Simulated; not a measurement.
**Zr3H2: a trial structure relaxed**

Where does Zr3H2 go from the start given, A-type sesquioxide type (P-3m1, No. 164)?

Program: an electronic-structure code. Level of theory: DFT PBE, scalar-relativistic, plane waves, PAW. These are calculated values, not measurements.

**1. Starting point**

It takes space group P-3m1 (No. 164, trigonal). The conventional cell has a = 3.535 Å, b = 3.535 Å, c = 5.500 Å, α = 90.00°, β = 90.00°, γ = 120.00°. Zr (site symmetry -3m) has 6 H at 2.45 Å as nearest neighbours. Zr (site symmetry 3m) has 4 H at 2.13 to 2.20 Å as nearest neighbours. H (site symmetry 3m) has 7 Zr at 2.13 to 2.45 Å as nearest neighbours.

Coordinates:

```cif
data_structure
_symmetry_space_group_name_H-M 'P 1'
_symmetry_Int_Tables_number 1
_cell_length_a 3.5351
_cell_length_b 3.5351
_cell_length_c 5.5000
_cell_angle_alpha 90.000
_cell_angle_beta 90.000
_cell_angle_gamma 120.000
_cell_volume 59.52
loop_
_atom_site_label
_atom_site_type_symbol
_atom_site_fract_x
_atom_site_fract_y
_atom_site_fract_z
_atom_site_occupancy
Zr1 Zr 0.00000 0.00000 0.00000 1
Zr2 Zr 0.33333 0.66667 0.64500 1
Zr3 Zr 0.66667 0.33333 0.35500 1
H1 H 0.33333 0.66667 0.24500 1
H2 H 0.66667 0.33333 0.75500 1
```

**2. Quick check of gap, pressure and forces**

input.yaml

```yaml
crystal:
  lattice:
    - [3.5350620901, 0.0, 0.0]
    - [-1.7675310451, 3.061453574, 0.0]
    - [0.0, 0.0, 5.499982389]
  atoms:
    - { symbol: Zr, position: [0.0, 0.0, 0.0] }
    - { symbol: Zr, position: [0.3333333333, 0.6666666667, 0.645] }
    - { symbol: Zr, position: [0.6666666667, 0.3333333333, 0.355] }
    - { symbol: H, position: [0.3333333333, 0.6666666667, 0.245] }
    - { symbol: H, position: [0.6666666667, 0.3333333333, 0.755] }
basis:
  ecutwfc: 420
kpoints:
  mp_grid: { grid: [6, 6, 4] }
hamiltonian:
  xc: pbe
scf:
  occupations: { method: gaussian, width: 0.1 }
  lower_state_search: "off"
output:
  forces: true
  stress: true
  eigenvalues: true
```

Run with:

```sh
$ dft run input.yaml --threads 1 --pin off --max-ram 2560MiB --backend cpu --events-out ev --progress --plain --runs-dir out
```

The log of the run, shortened:

```text
Warning: RAYON_NUM_THREADS=1 ignored (pool sized by the plan → 1); use --threads N
[...]
Pseudopotentials: kind: paw
Pseudopotential: Zr, paw, valence charge 12, recommended cutoff 420 eV (normal), Zr.paw
Pseudopotential: H, paw, valence charge 1, recommended cutoff 420 eV (normal), H.paw
Functional definition: PBE
[...]
Crystal: 5 atoms, lattice volume = 59.523 Å³
Basis set: ecut = 420 eV, 1141 PW (Γ), exchange–correlation on 48×48×80 points (8 copies of the dense FFT grid, shifted against one another)
Bands: 24, of which v1, the nominal top of the filled ones, is band 19 counted from 1 (18 counted from 0)
Symmetry: 12 space group operations
Space group: P-3m1 (ITA 164), of the structure as read, at distance tolerance 3.9e-5 Å
k-points: 24 of 144
[...]
SCF iter   1: F=—  HF=-12581.099063 eV  |F-HF|=—  |Δ(HF+E_count)|=         —  Δρ=1.05e-2  dr2=7.31e-2  ethr=1.77e-3  ⟨swp⟩=4.3  Hψ=2229  notcnv=0
[...]
SCF iter   6: F=-12581.088811 eV  HF=-12581.088811 eV  |F-HF|=2.27e-9  |Δ(HF+E_count)|=   3.25e-7  Δρ=8.25e-6  dr2=3.46e-8  ethr=2.63e-10  ⟨swp⟩=6.0  Hψ=2510  notcnv=0
[...]
SCF converged after 6 iterations
Free energy (F): -12581.088811 eV
[...]
E sigma→0 (E₀):  -12581.081062 eV
Entropy (-TS):   -0.015499 eV (-3.100 meV/atom)
Fermi energy:    17.052637 eV
[...]
--- Forces (eV/Å), atoms counted from 1 ---
  atom   1  Zr    -0.00000000     0.00000000     0.00000000
  atom   2  Zr    -0.00000000     0.00000000     2.76117480
  atom   3  Zr     0.00000000     0.00000000    -2.76117480
  atom   4  H     -0.00000000     0.00000000    -0.34561269
  atom   5  H      0.00000000    -0.00000000     0.34561269
[...]
--- Stress (GPa, compression-positive) ---
       21.040318      -0.000000       0.000000
       -0.000000      21.040318      -0.000000
        0.000000      -0.000000      51.615232
  P = ⅓ Tr σ = 31.2320 GPa (312.320 kbar)
--- Band table (eV; the first three rows and the last of 24) ---
  k-point 0: bands = ["-31.3274", "-30.9147", "-30.3860", "-9.7459", "-9.6719", "-9.3405", "-9.3405", "-9.2338", "-9.2338", "-8.2812", "-8.2812", "-8.0615", "8.8782", "10.6400", "14.2572", "15.1994", "15.1994", "16.1214", "16.1214", "16.9271", "16.9271", "18.7956", "20.6119", "21.3309"]
[...]
```

Wall time 1.6 s (1 thread of Arm Neoverse V2, shared host); peak memory 0.32 GiB.

From the probe: pressure 31.2 GPa, largest force 2.76 eV/Å, gap on this mesh none (metal). With stress or forces this large, a rough relaxation on a coarse mesh goes ahead of the careful one.

**3. A loose first relaxation**

Changes to input.yaml since step 2:

```diff
@@ -24 +24,6 @@
   eigenvalues: true
+relax:
+  adjacent_minimum: "off"
+  f_tol: 0.04
+  max_steps: 70
+  cell: { stress_tol: 0.4 }
```

Run with:

```sh
$ dft run input.yaml --threads 1 --pin off --max-ram 2560MiB --backend cpu --events-out ev --progress --plain --runs-dir out
```

The log of the run:

```text
Warning: RAYON_NUM_THREADS=1 ignored (pool sized by the plan → 1); use --threads N
Engine: dft, aarch64-unknown-linux-gnu
Pseudopotentials: kind: paw
Pseudopotential: Zr, paw, valence charge 12, recommended cutoff 420 eV (normal), Zr.paw
Pseudopotential: H, paw, valence charge 1, recommended cutoff 420 eV (normal), H.paw
Functional definition: PBE
  parameter kappa = 0.804
  parameter beta = 0.06672455060314922
  exchange = pbe_x(kappa = kappa, mu = beta*pi^2/3)
  correlation = pbe_c(beta = beta)
Crystal: 5 atoms, lattice volume = 59.523 Å³
Basis set: ecut = 420 eV, 1141 PW (Γ), exchange–correlation on 48×48×80 points (8 copies of the dense FFT grid, shifted against one another)
Bands: 24, of which v1, the nominal top of the filled ones, is band 19 counted from 1 (18 counted from 0)
Symmetry: 12 space group operations
Space group: P-3m1 (ITA 164), of the structure as read, at distance tolerance 3.9e-5 Å
k-points: 24 of 144
Non-local potential: Zr, projectors of the file, l = 0: 3, l = 1: 2, l = 2: 2, l = 3: 2
Non-local potential: H, projectors of the file, l = 0: 2, l = 1: 1
PAW form: soft (Blöchl's): semilocal exchange-correlation on the pseudo side does not see the compensation charge
PAW one-centre angular grid: Zr, 590 points (default); XC on 64 Gauss nodes
PAW one-centre angular grid: H, 110 points (default); XC on 64 Gauss nodes
Initial density: superposition of atomic densities (neutral atoms: chi_scale 0, normalization atom), corrected by the library's trained network
Initial wavefunctions: pseudopotential atomic-orbital guess
Functional: x = pbe(κ = 0.804, μ = 0.2195149727645171), c = pbe(β = 0.06672455060314922)
SCF iter   1: F=—  HF=-12581.099063 eV  |F-HF|=—  |Δ(HF+E_count)|=         —  Δρ=1.05e-2  dr2=7.31e-2  ethr=1.77e-3  ⟨swp⟩=4.3  Hψ=2229  notcnv=0
preconditioner: auto → Kerker (q_TF=auto, 2.532 Å⁻¹)  [metal: Δε(μ)=0.050 eV  Ē_g=4.772 eV  σ=0.100 eV  W_gap=0.26  n_scr=22 (ndim 8)  ℏωp=18.0 eV  f_vac=0.000  D(μ)=3.04/eV (n_scr^D=22)]
SCF iter   2: F=—  HF=-12581.091786 eV  |F-HF|=—  |Δ(HF+E_count)|=   7.28e-3  Δρ=5.32e-3  dr2=1.45e-2  ethr=1.92e-4  ⟨swp⟩=1.0  Hψ=768  notcnv=0
SCF iter   3: F=—  HF=-12581.089114 eV  |F-HF|=—  |Δ(HF+E_count)|=   2.67e-3  Δρ=1.85e-3  dr2=2.04e-3  ethr=3.82e-5  ⟨swp⟩=2.6  Hψ=885  notcnv=0
SCF iter   4: F=—  HF=-12581.088821 eV  |F-HF|=—  |Δ(HF+E_count)|=   2.93e-4  Δρ=4.12e-4  dr2=7.36e-5  ethr=5.37e-6  ⟨swp⟩=2.0  Hψ=709  notcnv=0
SCF iter   5: F=—  HF=-12581.088811 eV  |F-HF|=—  |Δ(HF+E_count)|=   9.96e-6  Δρ=5.65e-5  dr2=1.18e-6  ethr=1.94e-7  ⟨swp⟩=2.4  Hψ=932  notcnv=0
SCF iter   6: F=-12581.088811 eV  HF=-12581.088811 eV  |F-HF|=2.29e-9  |Δ(HF+E_count)|=   3.25e-7  Δρ=8.25e-6  dr2=3.46e-8  ethr=2.63e-10  ⟨swp⟩=6.0  Hψ=2519  notcnv=0
SCF 1 converged in 6 iterations: F = -12581.088811 eV  dr2 = 3.46e-8
relax step   1: F+E_penalty+E_count = -12581.08881114 eV  Δ(F+E_penalty+E_count) = +0.000e0 eV  max|allowed force component| = 2.761e0 eV/Å  Δτ_max = 0.0000 Å  P = +31.232 GPa  Ω = 59.523 Å³  (6 SCF iters, dr2 threshold 1.00e-7 eV, accepted)
Crystal: 5 atoms, lattice volume = 64.701 Å³
Basis set: ecut = 420 eV, 1243 PW (Γ), exchange–correlation on 48×48×80 points (8 copies of the dense FFT grid, shifted against one another)
Initial density: handed on by an earlier stage of this run
Initial wavefunctions: those handed on with the density
SCF iter   1: F=—  HF=-12582.430577 eV  |F-HF|=—  |Δ(HF+E_count)|=         —  Δρ=2.36e-2  dr2=1.61e0  ethr=3.10e-3  ⟨swp⟩=6.0  Hψ=2450  notcnv=0
preconditioner: auto → Kerker (q_TF=auto, 2.497 Å⁻¹)  [metal: Δε(μ)=0.029 eV  Ē_g=4.504 eV  σ=0.100 eV  W_gap=0.16  n_scr=22 (ndim 8)  ℏωp=17.3 eV  f_vac=0.000  D(μ)=2.26/eV (n_scr^D=22)]
SCF iter   2: F=—  HF=-12582.279566 eV  |F-HF|=—  |Δ(HF+E_count)|=   1.51e-1  Δρ=5.73e-3  dr2=3.19e-2  ethr=3.10e-3  ⟨swp⟩=2.1  Hψ=842  notcnv=0  defer=5
SCF iter   3: F=—  HF=-12582.274941 eV  |F-HF|=—  |Δ(HF+E_count)|=   4.62e-3  Δρ=3.12e-3  dr2=1.21e-2  ethr=8.38e-5  ⟨swp⟩=1.2  Hψ=571  notcnv=0  defer=11
SCF iter   4: F=—  HF=-12582.272664 eV  |F-HF|=—  |Δ(HF+E_count)|=   2.28e-3  Δρ=4.59e-4  dr2=1.41e-4  ethr=3.17e-5  ⟨swp⟩=2.0  Hψ=723  notcnv=0  defer=11
SCF iter   5: F=—  HF=-12582.272657 eV  |F-HF|=—  |Δ(HF+E_count)|=   7.05e-6  Δρ=1.13e-4  dr2=2.54e-5  ethr=3.71e-7  ⟨swp⟩=2.0  Hψ=757  notcnv=0  defer=11
SCF iter   6: F=—  HF=-12582.272655 eV  |F-HF|=—  |Δ(HF+E_count)|=   2.09e-6  Δρ=2.41e-5  dr2=8.55e-7  ethr=6.68e-8  ⟨swp⟩=2.0  Hψ=667  notcnv=0  defer=11
SCF iter   7: F=-12582.272654 eV  HF=-12582.272654 eV  |F-HF|=2.42e-8  |Δ(HF+E_count)|=   9.59e-8  Δρ=5.37e-6  dr2=3.49e-8  ethr=1.32e-9  ⟨swp⟩=6.5  Hψ=2141  notcnv=0
SCF 2 converged in 7 iterations: F = -12582.272654 eV  dr2 = 3.49e-8
relax step   2: F+E_penalty+E_count = -12582.27265442 eV  Δ(F+E_penalty+E_count) = -1.184e0 eV  max|allowed force component| = 7.651e-1 eV/Å  Δτ_max = 0.0703 Å  P = +14.937 GPa  Ω = 64.701 Å³  energy of the carried Pulay correction = -2.962e-3 eV  (7 SCF iters, dr2 threshold 5.00e-7 eV, accepted)
Crystal: 5 atoms, lattice volume = 67.923 Å³
Basis set: ecut = 420 eV, 1293 PW (Γ), exchange–correlation on 48×48×80 points (8 copies of the dense FFT grid, shifted against one another)
iter 1 solved again at ethr=4.50e-4 eV; its pass at ethr=3.10e-3 eV (dr2=1.71e-1 eV) is discarded
SCF iter   1: F=—  HF=-12582.767348 eV  |F-HF|=—  |Δ(HF+E_count)|=         —  Δρ=7.65e-3  dr2=1.71e-1  ethr=4.50e-4  ⟨swp⟩=1.0  Hψ=3330  notcnv=0
preconditioner: auto → Kerker (q_TF=auto, 2.477 Å⁻¹)  [metal: Δε(μ)=0.042 eV  Ē_g=4.362 eV  σ=0.100 eV  W_gap=0.23  n_scr=22 (ndim 8)  ℏωp=16.9 eV  f_vac=0.000  D(μ)=3.56/eV (n_scr^D=34)]
SCF iter   2: F=—  HF=-12582.752371 eV  |F-HF|=—  |Δ(HF+E_count)|=   1.50e-2  Δρ=2.21e-3  dr2=3.58e-3  ethr=4.50e-4  ⟨swp⟩=2.0  Hψ=686  notcnv=0
SCF iter   3: F=—  HF=-12582.751952 eV  |F-HF|=—  |Δ(HF+E_count)|=   4.19e-4  Δρ=1.20e-3  dr2=1.45e-3  ethr=9.42e-6  ⟨swp⟩=1.2  Hψ=586  notcnv=0
SCF iter   4: F=—  HF=-12582.751760 eV  |F-HF|=—  |Δ(HF+E_count)|=   1.92e-4  Δρ=1.58e-4  dr2=1.40e-5  ethr=3.82e-6  ⟨swp⟩=2.1  Hψ=768  notcnv=0
SCF iter   5: F=—  HF=-12582.751740 eV  |F-HF|=—  |Δ(HF+E_count)|=   1.99e-5  Δρ=3.46e-5  dr2=2.60e-6  ethr=3.69e-8  ⟨swp⟩=2.1  Hψ=857  notcnv=0
SCF iter   6: F=-12582.751740 eV  HF=-12582.751740 eV  |F-HF|=4.18e-8  |Δ(HF+E_count)|=   1.30e-7  Δρ=7.75e-6  dr2=7.19e-8  ethr=1.32e-9  ⟨swp⟩=5.2  Hψ=2539  notcnv=0
SCF 3 converged in 6 iterations: F = -12582.751740 eV  dr2 = 7.19e-8
relax step   3: F+E_penalty+E_count = -12582.75173960 eV  Δ(F+E_penalty+E_count) = -4.791e-1 eV  max|allowed force component| = 3.071e-1 eV/Å  Δτ_max = 0.0202 Å  P = +7.795 GPa  Ω = 67.923 Å³  energy of the carried Pulay correction = -4.685e-3 eV  (6 SCF iters, dr2 threshold 5.00e-7 eV, accepted)
[... from here on, the SCF cycles and remarks between the steps are left out ...]
relax step   4: F+E_penalty+E_count = -12583.05150886 eV  Δ(F+E_penalty+E_count) = -2.998e-1 eV  max|allowed force component| = 1.390e-1 eV/Å  Δτ_max = 0.0145 Å  P = +3.922 GPa  Ω = 70.029 Å³  energy of the carried Pulay correction = -5.764e-3 eV  (6 SCF iters, dr2 threshold 5.00e-7 eV, accepted)
relax step   5: F+E_penalty+E_count = -12583.30127300 eV  Δ(F+E_penalty+E_count) = -2.498e-1 eV  max|allowed force component| = 2.774e-1 eV/Å  Δτ_max = 0.0546 Å  P = +2.073 GPa  Ω = 71.091 Å³  energy of the carried Pulay correction = -6.296e-3 eV  (6 SCF iters, dr2 threshold 5.00e-7 eV, accepted)
relax step   6: F+E_penalty+E_count = -12583.57475651 eV  Δ(F+E_penalty+E_count) = -2.735e-1 eV  max|allowed force component| = 4.287e-1 eV/Å  Δτ_max = 0.0973 Å  P = +1.151 GPa  Ω = 71.294 Å³  energy of the carried Pulay correction = -6.396e-3 eV  (6 SCF iters, dr2 threshold 5.00e-7 eV, accepted)
relax step   7: F+E_penalty+E_count = -12583.94198057 eV  Δ(F+E_penalty+E_count) = -3.672e-1 eV  max|allowed force component| = 2.253e-1 eV/Å  Δτ_max = 0.1883 Å  P = +0.725 GPa  Ω = 71.051 Å³  energy of the carried Pulay correction = -6.276e-3 eV  (6 SCF iters, dr2 threshold 5.00e-7 eV, accepted)
relax step   8: F+E_penalty+E_count = -12584.17057654 eV  Δ(F+E_penalty+E_count) = -2.286e-1 eV  max|allowed force component| = 1.351e-1 eV/Å  Δτ_max = 0.0820 Å  P = +2.021 GPa  Ω = 69.985 Å³  energy of the carried Pulay correction = -5.742e-3 eV  (6 SCF iters, dr2 threshold 5.00e-7 eV, accepted)
relax step   9: F+E_penalty+E_count = -12584.22469479 eV  Δ(F+E_penalty+E_count) = -5.412e-2 eV  max|allowed force component| = 3.850e-1 eV/Å  Δτ_max = 0.0327 Å  P = -1.216 GPa  Ω = 71.122 Å³  energy of the carried Pulay correction = -6.311e-3 eV  (6 SCF iters, dr2 threshold 5.00e-7 eV, accepted)
relax step  10: F+E_penalty+E_count = -12584.24017809 eV  Δ(F+E_penalty+E_count) = -1.548e-2 eV  max|allowed force component| = 3.479e-2 eV/Å  Δτ_max = 0.0217 Å  P = -0.277 GPa  Ω = 70.624 Å³  energy of the carried Pulay correction = -6.063e-3 eV  (6 SCF iters, dr2 threshold 5.00e-7 eV, accepted)
relax step  11: F+E_penalty+E_count = -12584.45638700 eV  Δ(F+E_penalty+E_count) = -2.162e-1 eV  max|allowed force component| = 3.548e-2 eV/Å  Δτ_max = 0.0000 Å  P = +2.563 GPa  Ω = 70.624 Å³  stress off target by 7.78e0 GPa  SCF on the basis re-selected at this cell (its energy is not comparable with the rows above)  (6 SCF iters)
relax step  12: F+E_penalty+E_count = -12584.52858366 eV  Δ(F+E_penalty+E_count) = -7.220e-2 eV  max|allowed force component| = 1.070e-1 eV/Å  Δτ_max = 0.0036 Å  P = +0.664 GPa  Ω = 71.675 Å³  energy of the carried Pulay correction = -4.919e-4 eV  (6 SCF iters, dr2 threshold 5.00e-7 eV, accepted)
relax step  13: F+E_penalty+E_count = -12584.53286304 eV  Δ(F+E_penalty+E_count) = -4.279e-3 eV  max|allowed force component| = 1.727e-2 eV/Å  Δτ_max = 0.0158 Å  P = +0.346 GPa  Ω = 71.810 Å³  energy of the carried Pulay correction = -5.590e-4 eV  (6 SCF iters, dr2 threshold 5.00e-7 eV, accepted)
relax step  14: F+E_penalty+E_count = -12584.53319419 eV  Δ(F+E_penalty+E_count) = -3.312e-4 eV  max|allowed force component| = 2.044e-3 eV/Å  Δτ_max = 0.0063 Å  P = -0.171 GPa  Ω = 72.144 Å³  energy of the carried Pulay correction = -7.170e-4 eV  (4 SCF iters, dr2 threshold 5.00e-7 eV, accepted)
iter 1 solved again at ethr=5.12e-8 eV; its pass at ethr=3.10e-3 eV (dr2=1.95e-5 eV) is discarded
SCF iter   1: F=—  HF=-12584.534095 eV  |F-HF|=—  |Δ(HF+E_count)|=         —  Δρ=1.46e-4  dr2=1.14e-6  ethr=5.12e-8  ⟨swp⟩=3.0  Hψ=3868  notcnv=0
preconditioner: auto → Kerker (q_TF=auto, 2.452 Å⁻¹)  [metal: Δε(μ)=0.041 eV  Ē_g=4.073 eV  σ=0.100 eV  W_gap=0.23  n_scr=24 (ndim 8)  ℏωp=16.4 eV  f_vac=0.000  D(μ)=4.16/eV (n_scr^D=38)]
SCF iter   2: F=—  HF=-12584.534124 eV  |F-HF|=—  |Δ(HF+E_count)|=   2.85e-5  Δρ=7.60e-5  dr2=3.33e-7  ethr=2.99e-9  ⟨swp⟩=2.0  Hψ=626  notcnv=0
SCF iter   3: F=—  HF=-12584.534131 eV  |F-HF|=—  |Δ(HF+E_count)|=   7.25e-6  Δρ=2.96e-6  dr2=5.35e-9  ethr=8.76e-10  ⟨swp⟩=2.2  Hψ=787  notcnv=0
SCF iter   4: F=-12584.534131 eV  HF=-12584.534131 eV  |F-HF|=1.33e-9  |Δ(HF+E_count)|=   2.64e-9  Δρ=1.06e-6  dr2=2.17e-9  ethr=8.42e-12  ⟨swp⟩=4.2  Hψ=1742  notcnv=0
SCF 15 converged in 4 iterations: F = -12584.534131 eV  dr2 = 2.17e-9
relax step  15: F+E_penalty+E_count = -12584.53413112 eV  Δ(F+E_penalty+E_count) = -9.369e-4 eV  max|allowed force component| = 2.071e-3 eV/Å  Δτ_max = 0.0000 Å  P = -0.169 GPa  Ω = 72.144 Å³  stress off target by 2.05e-1 GPa  SCF on the basis re-selected at this cell (its energy is not comparable with the rows above)  (4 SCF iters)
basis re-selected at this cell: Δ(F+E_penalty+E_count) = -9.369e-4 eV, ΔP = +0.001 GPa vs the last step (what re-selecting the basis moved, of the pressure what is left beyond the Pulay correction that the steps carried, after the strain that the cell walked since its last selection, with what the two solves' SCF thresholds leave and, on support functions, any second-order correction that the steps lacked; it is no measure of the basis error at this ecutwfc). This SCF's stress stands 2.05e-1 GPa from its target on what of the cell is left free (relax.cell.stress_tol is 4.00e-1 GPa) and its largest allowed force component is 2.07e-3 eV/Å (relax.f_tol is 4.00e-2 eV/Å): within both
SCF converged after 4 iterations
Free energy (F): -12584.534131 eV
Harris-Foulkes:  -12584.534131 eV  (|F-HF|=1.33e-9)
Internal energy: -12584.513327 eV  (E = F + TS)
E sigma→0 (E₀):  -12584.523729 eV
Entropy (-TS):   -0.020804 eV (-4.161 meV/atom)
Fermi energy:    14.012466 eV
--- Per-component energies (eV) ---
  E_band       = -279.810858
  E_kinetic    = 1027.760253
  E_local      = -1850.148833  (includes V_loc(G=0)·N_el)
  E_nonlocal   = 242.909747
  E_hartree    = 569.935443
  E_xc         = -504.154238
  E_vxc        = -597.737919  (∫ρ·V_xc dr)
  E_paw        = -8863.117637  (= ΣΔE_a)
  E_vpaw       = -242.462714  (= ΣTr[D̂ρ^β])
  E_aug_tail   = -0.002161  (compensation charges beyond the density's cutoff)
  E_ewald      = -3207.695901
  E_smearing   = -0.020804  (= −TS)
  E_closure    = -0.000000  (closes the sum)
  Σ components = -12584.534131   (vs F -12584.534131, Δ=0.00e0)
--- Forces (eV/Å), atoms counted from 1 ---
  atom   1  Zr     0.00000000    -0.00000000     0.00000000
  atom   2  Zr     0.00000000     0.00000000    -0.00081154
  atom   3  Zr    -0.00000000    -0.00000000     0.00081154
  atom   4  H      0.00000000     0.00000000    -0.00207103
  atom   5  H     -0.00000000    -0.00000000     0.00207103
  max |Σ_I F_I| component: 1.81e-20 eV/Å
--- Stress (GPa, compression-positive) ---
       -0.204770      -0.000000       0.000000
       -0.000000      -0.204770       0.000000
        0.000000       0.000000      -0.098872
  P = ⅓ Tr σ = -0.1695 GPa (-1.695 kbar)
--- Band table (eV; the first three rows and the last of 24) ---
  k-point 0: bands = ["-34.7906", "-34.6989", "-34.6956", "-13.0742", "-13.0523", "-12.4444", "-12.4444", "-12.4345", "-12.4345", "-12.3809", "-12.3573", "-12.3573", "5.8492", "7.9913", "10.1559", "12.1877", "13.4328", "14.6608", "14.6608", "14.7464", "14.8615", "14.8615", "14.8685", "14.8685"]
  k-point 1: bands = ["-34.7832", "-34.7270", "-34.6750", "-13.2192", "-12.8451", "-12.4591", "-12.4591", "-12.4438", "-12.4130", "-12.4130", "-12.3641", "-12.3641", "5.9597", "7.7121", "10.4538", "11.9955", "13.5915", "14.5188", "14.5188", "14.5875", "14.9425", "14.9425", "15.0508", "15.0508"]
  k-point 2: bands = ["-34.7694", "-34.7489", "-34.6668", "-13.2752", "-12.6467", "-12.5869", "-12.4659", "-12.4659", "-12.3933", "-12.3933", "-12.3770", "-12.3770", "6.0995", "7.4342", "10.7816", "11.7521", "13.8069", "14.3644", "14.4401", "14.4401", "15.0915", "15.0915", "15.1123", "15.1123"]
  k-point 23: bands = ["-34.6348", "-34.6348", "-34.6195", "-13.0700", "-13.0700", "-13.0424", "-12.8508", "-12.8508", "-12.8161", "-12.6308", "-12.6080", "-12.6080", "8.2450", "8.2450", "12.5120", "12.5717", "12.5717", "12.6323", "13.6489", "13.7445", "13.7445", "15.6412", "15.6412", "16.2500"]
--- Relaxed structure (13 steps of the walk, 13 accepted, 2 SCFs on fresh bases) ---
  F+E_penalty+E_count = -12584.53413112 eV   max|allowed force component| = 2.071e-3 eV/Å   (the final SCF, on the basis selected at the relaxed cell)
  cell:  # Å, volume = 72.1436 Å³
    - [3.227906583501305, 2.6359346341497132e-11, 2.3991483892089127e-17]
    - [-1.6139532917734802, 2.7954491023419856, -4.798296778417829e-17]
    - [3.732685184327591e-17, -6.46520038779307e-17, 7.995128816580229]
  atoms:
    - { symbol: Zr, position: [-3.11090350750382e-34, -2.5897539886603928e-34, -2.14475589235242e-18] }
    - { symbol: Zr, position: [0.33333333333333337, 0.6666666666666665, 0.6616696219737485] }
    - { symbol: Zr, position: [0.6666666666666667, 0.3333333333333333, 0.3383303780262516] }
    - { symbol: H, position: [0.33333333333333337, 0.6666666666666665, 0.161300066571146] }
    - { symbol: H, position: [0.6666666666666667, 0.3333333333333333, 0.8386999334288537] }
```

Run time: 30 s. Hardware: 1 thread of Arm Neoverse V2, shared host; peak memory 0.35 GiB.

Step by step:

| step | energy from step 1 (eV/cell) | largest force component (eV/Å) | pressure (GPa) | volume (Å³) |
| --- | --- | --- | --- | --- |
| 1 | 0.0000 | 2.7612 | 31.23 | 59.52 |
| 2 | -1.1838 | 0.7651 | 14.94 | 64.70 |
| 3 | -1.6629 | 0.3071 | 7.80 | 67.92 |
| 4 | -1.9627 | 0.1390 | 3.92 | 70.03 |
| 5 | -2.2125 | 0.2774 | 2.07 | 71.09 |
| 6 | -2.4859 | 0.4287 | 1.15 | 71.29 |
| 7 | -2.8532 | 0.2253 | 0.72 | 71.05 |
| 8 | -3.0818 | 0.1351 | 2.02 | 69.98 |
| 9 | -3.1359 | 0.3850 | -1.22 | 71.12 |
| 10 | -3.1514 | 0.0348 | -0.28 | 70.62 |
| 11 | -3.3676 | 0.0355 | 2.56 | 70.62 |
| 12 | -3.4398 | 0.1070 | 0.66 | 71.67 |
| 13 | -3.4441 | 0.0173 | 0.35 | 71.81 |
| 14 | -3.4444 | 0.0020 | -0.17 | 72.14 |
| 15 | -3.4453 | 0.0021 | -0.17 | 72.14 |

Step 1 is the start. Steps 11, 15 each repeat the geometry before them on a plane-wave basis chosen anew, so the energy can jump there without any move.

|  | before | after | change |
| --- | --- | --- | --- |
| a (Å) | 3.535 | 3.228 | -8.7 % |
| b (Å) | 3.535 | 3.228 | -8.7 % |
| c (Å) | 5.500 | 7.995 | +45.4 % |
| volume (Å³/atom) | 11.90 | 14.43 | +21.2 % |
| shortest distance (Å) | 2.129 | 2.266 | +6.5 % |
| space group (0.01 Å) | P-3m1 | P-3m1 | same |

Forces and stress were held to the start's 12 operations: a distortion of lower symmetry was not tested.

(Continued in part 2 of 2.)
